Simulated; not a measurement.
# BeB2: the cost of one run

Method: DFT PBE+D3(BJ), scalar-relativistic, plane waves, PAW.

13 further runs of the same task are left out: 1 that didn't finish, 12 set aside as unsound or not needed.

## 1. The starting structure

It takes space group P6/mmm (No. 191, hexagonal). Conventional cell: a = 2.905 Å, b = 2.905 Å, c = 2.821 Å, α = 90.00°, β = 90.00°, γ = 120.00°. Around Be (site symmetry 6/mmm) lie 12 B at 2.19 Å. B (site symmetry -6m2) has 3 B at 1.68 Å and 6 Be at 2.19 Å as nearest neighbours.

Structure file:

```cif
data_structure
_symmetry_space_group_name_H-M 'P 1'
_symmetry_Int_Tables_number 1
_cell_length_a 2.9051
_cell_length_b 2.9051
_cell_length_c 2.8205
_cell_angle_alpha 90.000
_cell_angle_beta 90.000
_cell_angle_gamma 120.000
_cell_volume 20.62
loop_
_atom_site_label
_atom_site_type_symbol
_atom_site_fract_x
_atom_site_fract_y
_atom_site_fract_z
_atom_site_occupancy
Be1 Be 0.00000 0.00000 0.00000 1
B1 B 0.33333 0.66667 0.50000 1
B2 B 0.66667 0.33333 0.50000 1
```

It goes back to an entry of the Materials Project, which need not be the stable form.

This cell was relaxed beforehand with the same method: volume 6.87 Å³/atom, gap on the mesh none (metal).

## 2. Plan of the line

The energy is mapped over two homogeneous strains (x along [1 0 0], y along [1 2 0], z along [0 0 1] of the conventional cell).

First coordinate, strain +e along x and -e along y: 7 values from −11.0 %. Second coordinate, strain +e along z and -e/2 along x and y: 7 values from −11.0 %.

Nothing else is relaxed (fractional coordinates fixed). Energies count from the relaxed crystal. Points are written as (first, second).

## 3. Point (−11.0 %, 3.7 %)

File input.yaml:

```yaml
crystal:
  lattice:
    - [2.5322473325, 0.0, 0.0]
    - [-1.2661236663, 2.7464901046, 0.0]
    - [0.0, 0.0, 2.9240375219]
  atoms:
    - { symbol: Be, position: [0.0, 0.0, 0.0] }
    - { symbol: B, position: [0.3333333333, 0.6666666667, 0.5] }
    - { symbol: B, position: [0.6666666667, 0.3333333333, 0.5] }
basis:
  ecutwfc: 520.0
kpoints:
  mp_grid: { grid: [15, 15, 14] }
hamiltonian:
  xc: pbe
  dispersion: d3bj
scf:
  occupations: { method: gaussian, width: 0.15 }
output:
  forces: true
  stress: true
  eigenvalues: true
```

The run is started by

```console
$ dft run input.yaml --threads 1 --pin off --max-ram 2048MiB --backend cpu --events-out ev --progress --plain --runs-dir out
```

Q: Estimate wall time and peak memory on 1 thread of Arm Neoverse V2, shared host.

About 5.5 s, with a peak of 0.39 GiB.
